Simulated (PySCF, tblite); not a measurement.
**C3H8Br2OSi2: geometry, infrared bands and NMR shifts**

Aim: predict the infrared bands and NMR shifts of C3H8Br2OSi2 (`BrC[Si@@]1(Br)CC[SiH2]O1`).

Programs: tblite 0.8.0 and PySCF 2.14.0, with density-fitted response routines of our own. Each step states its level of theory. These are calculated values for one molecule in the gas phase, unless marked as measured. Atoms count from 0, in the outputs and in this text.

## Step 1: The molecule as given

16 atoms, charge 0, multiplicity 1; geometry from: force field or distance geometry start.

Bonds of the start (Å): Br0–C1 1.94, C1–Si2 1.82, Si2–Br3 2.21, Si2–C4 1.96, C4–C5 1.57, C5–Si6 1.94, Si6–O7 1.71, O7–Si2 1.71, C1–H8 1.11, C1–H9 1.08, C4–H10 1.09, C4–H11 1.09, C5–H12 1.09, C5–H13 1.09, Si6–H14 1.49, Si6–H15 1.47.

## Step 2: Optimising the geometry with GFN2-xTB

The job: settings as JSON, then the geometry in Å.

```
{"job": {"kind": "relax", "xc": "GFN2-xTB", "basis": "xTB"}, "charge": 0, "multiplicity": 1}
Br     1.539300     2.551100     1.226800
C      2.315100     0.991700     0.364500
Si     1.037600    -0.090100    -0.342100
Br     1.944400    -1.824500    -1.368700
C     -0.258800    -0.767100     0.956300
C     -1.627900    -0.923200     0.214300
Si    -1.715700     0.428200    -1.176300
O     -0.040000     0.660900    -1.443300
H      2.907800     0.485800     1.154900
H      3.007600     1.379300    -0.371200
H     -0.354300    -0.025000     1.747700
H      0.070900    -1.713300     1.390900
H     -1.674600    -1.899800    -0.264900
H     -2.460000    -0.841000     0.908500
H     -2.305100     1.684700    -0.634500
H     -2.393800    -0.088800    -2.374400
```

Run with:

```bash
> OMP_NUM_THREADS=1 python probes_run.py task.json out
```

The driver reads the jobs from task.json and runs them one after another.

The program printed:

```text
step      E/eV     max force
  0    -716.10481    3.801
  1    -716.33112    1.035
  2    -716.37866    0.544
  3    -716.40110    0.463
  4    -716.41934    0.315
  5    -716.42776    0.262
  6    -716.44012    0.276
  7    -716.45146    0.387
  8    -716.46255    0.334
  9    -716.46941    0.221
 10    -716.47438    0.142
 11    -716.47795    0.134
 12    -716.48064    0.130
 13    -716.48250    0.100
 14    -716.48385    0.088
 15    -716.48511    0.087
 16    -716.48648    0.085
 17    -716.48782    0.080
 18    -716.48912    0.096
 19    -716.49048    0.097
 20    -716.49176    0.084
 21    -716.49268    0.063
 22    -716.49332    0.059
 23    -716.49393    0.068
 24    -716.49458    0.061
 25    -716.49512    0.049
 26    -716.49545    0.046
 27    -716.49572    0.038
 28    -716.49607    0.050
 29    -716.49647    0.050
 30    -716.49679    0.053
 31    -716.49699    0.045
 32    -716.49718    0.040
 33    -716.49750    0.057
 34    -716.49799    0.077
 35    -716.49855    0.068
 36    -716.49896    0.049
 37    -716.49923    0.043
 38    -716.49951    0.051
 39    -716.49987    0.072
 40    -716.50025    0.067
 41    -716.50051    0.036
 42    -716.50064    0.028
 43    -716.50073    0.026
 44    -716.50085    0.037
 45    -716.50100    0.039
 46    -716.50115    0.032
 47    -716.50129    0.035
 48    -716.50140    0.026
 49    -716.50151    0.033
 50    -716.50166    0.034
 51    -716.50185    0.032
 52    -716.50206    0.037
 53    -716.50228    0.037
 54    -716.50250    0.040
 55    -716.50272    0.040
 56    -716.50293    0.035
 57    -716.50313    0.035
 58    -716.50332    0.038
 59    -716.50349    0.037
 60    -716.50364    0.032
 61    -716.50375    0.043
 62    -716.50385    0.024
 63    -716.50395    0.017
 64    -716.50401    0.016
 65    -716.50408    0.019
 66    -716.50415    0.021
 67    -716.50424    0.021
 68    -716.50434    0.025
 69    -716.50444    0.019
 70    -716.50451    0.018
 71    -716.50457    0.015
 72    -716.50463    0.017
 73    -716.50470    0.016
 74    -716.50474    0.013
 75    -716.50476    0.012
 76    -716.50478    0.011
 77    -716.50480    0.011
 78    -716.50482    0.012
 79    -716.50484    0.011
 80    -716.50486    0.009
```

Hardware: 1 thread of Arm Neoverse N1, shared host.

The steps of the relaxation: (not every step is listed)

| step | energy from step 0 (eV) | largest force (eV/Å) |
| --- | --- | --- |
| 0 | 0.0000 | 3.8005 |
| 1 | -0.2263 | 1.0347 |
| 2 | -0.2738 | 0.5438 |
| 3 | -0.2963 | 0.4633 |
| 4 | -0.3145 | 0.3148 |
| 5 | -0.3229 | 0.2617 |
| 6 | -0.3353 | 0.2759 |
| 7 | -0.3466 | 0.3869 |
| 8 | -0.3577 | 0.3341 |
| 14 | -0.3790 | 0.0881 |
| 20 | -0.3869 | 0.0845 |
| 26 | -0.3906 | 0.0455 |
| 32 | -0.3924 | 0.0404 |
| 38 | -0.3947 | 0.0512 |
| 44 | -0.3960 | 0.0375 |
| 50 | -0.3968 | 0.0345 |
| 56 | -0.3981 | 0.0346 |
| 62 | -0.3990 | 0.0238 |
| 68 | -0.3995 | 0.0249 |
| 74 | -0.3999 | 0.0126 |
| 75 | -0.3999 | 0.0116 |
| 76 | -0.4000 | 0.0110 |
| 77 | -0.4000 | 0.0108 |
| 78 | -0.4000 | 0.0124 |
| 79 | -0.4000 | 0.0108 |
| 80 | -0.4000 | 0.0094 |

Close pairs (by a distance rule), those that changed most:

| bond | before (Å) | after (Å) | change (Å) |
| --- | --- | --- | --- |
| Si2–O7 | 1.714 | 1.617 | -0.097 |
| C1–Si2 | 1.817 | 1.893 | +0.076 |
| Si2–C4 | 1.956 | 1.900 | -0.056 |
| Si6–O7 | 1.713 | 1.658 | -0.055 |
| Si6–H14 | 1.490 | 1.455 | -0.035 |
| C5–Si6 | 1.941 | 1.911 | -0.030 |
| C4–C5 | 1.565 | 1.539 | -0.026 |
| C1–H8 | 1.110 | 1.086 | -0.024 |

The end geometry stands in the next job.

## Step 3: Infrared spectrum with GFN2-xTB

The job: settings as JSON, then the geometry in Å.

```
{"job": {"kind": "ir", "xc": "GFN2-xTB", "basis": "xTB"}, "charge": 0, "multiplicity": 1}
Br     1.550626     2.404655     1.461015
C      2.300676     1.039901     0.293701
Si     0.946699    -0.157026    -0.271432
Br     1.964596    -1.806474    -1.350424
C     -0.319641    -0.787085     0.996798
C     -1.650891    -0.903414     0.233727
Si    -1.668811     0.414052    -1.150409
O     -0.029542     0.591650    -1.321448
H      3.076932     0.532390     0.858649
H      2.756275     1.558034    -0.545919
H     -0.425201    -0.058065     1.802824
H     -0.054005    -1.735931     1.463824
H     -1.707240    -1.894453    -0.224873
H     -2.493798    -0.835735     0.920912
H     -2.147176     1.722719    -0.732790
H     -2.107097    -0.076274    -2.445566
```

The program printed:

```text
mode    cm-1     km/mol
  1      28.9      3.79
  2      50.6      5.12
  3      76.4     11.75
  4      92.3      4.60
  5     127.5      0.96
  6     160.2      1.42
  7     167.3      4.82
  8     210.2     23.24
  9     336.0     27.00
 10     390.6     15.19
 11     441.5     28.73
 12     474.1     46.98
 13     577.8     35.59
 14     590.0     51.19
 15     648.3     50.86
 16     677.1     45.85
 17     689.3     23.76
 18     690.7    217.93
 19     749.7    204.26
 20     770.5    206.06
 21     776.1    180.30
 22     805.4     91.33
 23     818.6     64.93
 24     954.9    338.21
 25    1032.9      5.59
 26    1060.8     59.38
 27    1083.1      9.54
 28    1136.2      5.48
 29    1186.5      4.75
 30    1259.4      8.18
 31    1275.7      4.06
 32    1423.8     21.40
 33    1466.6      4.79
 34    1484.3     14.99
 35    2341.7    305.79
 36    2361.7    247.10
 37    2951.0     13.65
 38    2966.6     57.02
 39    2984.6     20.34
 40    2996.9     13.97
 41    3011.1      7.22
 42    3022.1     10.15
```

Which atoms move in the most intense modes:

| cm⁻¹ | km/mol | atoms |
| --- | --- | --- |
| 691 | 217.9 | C4 19 %, Si2 18 %, H10 10 % |
| 750 | 204.3 | H14 37 %, H15 30 %, Si6 12 % |
| 770 | 206.1 | O7 29 %, Si6 21 %, Si2 12 % |
| 776 | 180.3 | C5 19 %, C1 13 %, H15 12 %, H14 10 % |
| 805 | 91.3 | Si2 25 %, C1 16 %, C4 16 % |
| 955 | 338.2 | O7 65 %, Si2 25 % |
| 2342 | 305.8 | H14 95 % |
| 2362 | 247.1 | H15 95 % |

## Step 4: Shielding tensors: PBE0/pcSseg-1

Settings changed since step 3:

```diff
@@ -1,2 +1,2 @@
-{"job": {"kind": "ir", "xc": "GFN2-xTB", "basis": "xTB"}, "charge": 0, "multiplicity": 1}
+{"job": {"kind": "nmr", "xc": "PBE0", "basis": "pcSseg-1"}, "charge": 0, "multiplicity": 1}
 Br     1.550626     2.404655     1.461015
```

Method: GIAO PBE0/pcSseg-1 NMR shielding, non-relativistic, gas phase.

The program printed:

```text
coarse grid: 67984 points
cycle   1  E = -5920.0102128262  dE = -1.452e+00  |g| = 1.255e+00  |ddm| = 3.984e+00
cycle   2  E = -5919.8041811120  dE =  2.060e-01  |g| = 1.408e+00  |ddm| = 1.832e+00
cycle   3  E = -5920.1255008505  dE = -3.213e-01  |g| = 4.107e-01  |ddm| = 1.531e+00
cycle   4  E = -5920.1536855078  dE = -2.818e-02  |g| = 7.658e-02  |ddm| = 3.246e-01
cycle   5  E = -5920.1546293886  dE = -9.439e-04  |g| = 2.820e-02  |ddm| = 8.635e-02
cycle   6  E = -5920.1548240370  dE = -1.946e-04  |g| = 5.315e-03  |ddm| = 2.933e-02
cycle   7  E = -5920.1548293041  dE = -5.267e-06  |g| = 1.635e-03  |ddm| = 6.536e-03
final grid: 137808 points
cycle   8  E = -5920.1547788833  dE =  2.745e-07  |g| = 2.046e-03  |ddm| = 4.717e-03
cycle   9  E = -5920.1547781262  dE =  7.571e-07  |g| = 2.704e-03  |ddm| = 4.930e-03
cycle  10  E = -5920.1547798771  dE = -1.751e-06  |g| = 2.115e-04  |ddm| = 2.785e-03
cycle  11  E = -5920.1547798876  dE = -1.047e-08  |g| = 2.393e-05  |ddm| = 2.047e-04
cycle  12  E = -5920.1547798877  dE = -1.373e-10  |g| = 9.516e-06  |ddm| = 3.690e-05
converged SCF energy = -5920.1547798877

GIAO shielding tensors (ppm)
atom      isotropic    diamagn.    paramagn.     s11        s22        s33       span
  0 Br    2468.050    3122.564    -654.514   2144.586   2217.612   3041.950    897.364
  1 C      159.366     253.190     -93.824    137.006    152.142    188.950     51.944
  2 Si     320.063     878.193    -558.129    282.777    322.834    354.580     71.803
  3 Br    2539.408    3126.311    -586.903   2268.102   2493.811   2856.311    588.209
  4 C      174.965     255.071     -80.106    163.737    178.876    182.282     18.545
  5 C      178.277     253.401     -75.124    160.557    179.994    194.280     33.723
  6 Si     349.360     879.644    -530.284    302.892    345.268    399.919     97.027
  7 O      255.894     400.027    -144.133    163.966    292.904    310.812    146.846
  8 H       29.076      29.057       0.019     21.358     29.405     36.464     15.106
  9 H       28.554      28.697      -0.143     21.471     28.602     35.589     14.119
 10 H       29.992      32.147      -2.155     23.855     29.409     36.711     12.855
 11 H       30.507      31.160      -0.653     26.110     27.950     37.461     11.351
 12 H       30.338      30.652      -0.315     25.463     27.833     37.717     12.255
 13 H       30.532      29.805       0.727     25.030     27.488     39.078     14.048
 14 H       26.642      28.974      -2.333     22.493     24.540     32.892     10.400
 15 H       26.481      28.479      -1.999     22.610     23.987     32.845     10.235
```

Wall time 1.9 min (1 thread of Arm Neoverse N1, shared host); peak memory 1.1 GiB.

Shifts follow as δ = σ(reference) − σ, with reference shieldings (ppm) from runs at the same level and on the same kind of geometry: ¹H TMS 31.72, ¹³C TMS 186.9, ²⁹Si TMS 349.2, ¹⁷O H2O 336.1, ⁷⁹Br HBr 2622. The references are single molecules in the gas phase, so shifts against H2O, NH3, PH3, H3PO4 or CFCl3 are not on the usual liquid scales and can be off by tens of ppm.

| atoms | environment | σ (ppm) | δ (ppm) | δ scaled to CDCl3 |
| --- | --- | --- | --- | --- |
| C1 | sp3 CH2 bonded to Br and Si | 159.4 | 27.6 | 10.1 |
| C4 | sp3 CH2 bonded to Si | 175.0 | 12.0 | 9.8 |
| C5 | sp3 CH2 bonded to Si | 178.3 | 8.6 | 6.5 |
| H15 | hydrogen on a silicon bonded to C, O, in a 5-membered ring | 26.48 | 5.24 | – |
| H14 | hydrogen on a silicon bonded to C, O, in a 5-membered ring | 26.64 | 5.08 | – |
| H9 | hydrogen on an sp3 CH2 bonded to Br and Si | 28.55 | 3.16 | 3.09 |
| H8 | hydrogen on an sp3 CH2 bonded to Br and Si | 29.08 | 2.64 | 2.60 |
| H10 | hydrogen on an sp3 CH2 bonded to Si | 29.99 | 1.73 | 1.73 |
| H12 | hydrogen on an sp3 CH2 bonded to Si | 30.34 | 1.38 | 1.41 |
| H11 | hydrogen on an sp3 CH2 bonded to Si | 30.51 | 1.21 | 1.25 |
| H13 | hydrogen on an sp3 CH2 bonded to Si | 30.53 | 1.18 | 1.22 |
| Br0 | bromine bonded to C | 2468 | 154 | – |
| Br3 | bromine bonded to Si | 2539 | 83 | – |
| Si2 | silicon bonded to 2 C, Br, O, in a 5-membered ring | 320.1 | 29.1 | – |
| Si6 | silicon bonded to C, O, 2 H, in a 5-membered ring | 349.4 | -0.2 | – |
| O7 | oxygen bonded to 2 Si, in a 5-membered ring | 255.9 | 80.2 | – |

The scaled column applies a straight-line fit of computed shieldings to shifts measured in CDCl3, with any fitted terms for Cl, Br or S neighbours (root-mean-square error 0.16 ppm for H, 1.9 ppm for C).

Charges from the same density, by scheme (e):

| atoms | Mulliken | IAO | Hirshfeld | ESP fit |
| --- | --- | --- | --- | --- |
| Br0 | -0.18 | -0.05 | -0.03 | -0.01 |
| C1 | -0.50 | -0.60 | -0.15 | -0.84 |
| Si2 | 1.29 | 1.19 | 0.40 | 0.48 |
| Br3 | -0.39 | -0.28 | -0.12 | -0.15 |
| C4 | -0.56 | -0.56 | -0.16 | -0.07 |
| C5 | -0.57 | -0.55 | -0.16 | -0.39 |
| Si6 | 0.84 | 1.00 | 0.42 | 0.59 |
| O7 | -0.73 | -0.88 | -0.31 | -0.41 |

Mayer bond orders: Br0–C1 1.00, C1–Si2 0.83, Si2–Br3 0.90, Si2–C4 0.91, C4–C5 1.02, C5–Si6 0.92, Si6–O7 0.88, O7–Si2 1.01.

Ring of atoms Si2, C4, C5, Si6, O7: NICS(0) -5.2, NICS(1) -3.0, NICS(1)zz -2.8 ppm (means of both faces).

## Step 5: What came out

| quantity | value |
| --- | --- |
| strongest single infrared mode (GFN2-xTB) | 955 cm⁻¹, 338 km/mol |
| zero-point energy (GFN2-xTB) | 66.3 kcal/mol |
| ¹³C shifts against TMS (PBE0/pcSseg-1) | 27.6, 12.0, 8.6 ppm |
| ¹H shifts against TMS (PBE0/pcSseg-1) | 5.24, 5.08, 3.16, 2.64, 1.73, 1.38, 1.21, 1.18 ppm |
| ⁷⁹Br shifts against HBr (PBE0/pcSseg-1) | 154, 83 ppm |
| ²⁹Si shifts against TMS (PBE0/pcSseg-1) | 29.1, -0.2 ppm |
| ¹⁷O shifts against H2O (PBE0/pcSseg-1) | 80.2 ppm |

What this shows: The optimisation took 80 steps and gained 0.400 eV; among the close pairs (by a distance rule), Si2–O7 changed most, from 1.714 to 1.617 Å. No mode is imaginary among the 42: a minimum at this level. The strongest single mode, at 955 cm⁻¹, moves mainly O7. Unscaled tight-binding wavenumbers are off by several per cent, some by more. Its intensities can rank the bands wrongly. C1 stands next to heavy halogen, whose spin-orbit shielding this run leaves out, so the computed shift lies too far downfield, most of all for carbon beside Br or I. At PBE0/pcSseg-1: The largest span, 897 ppm, is at Br0, where the paramagnetic term is -655 ppm. Spin-orbit coupling is left out, which matters for shieldings and couplings at and beside the heavy atoms.
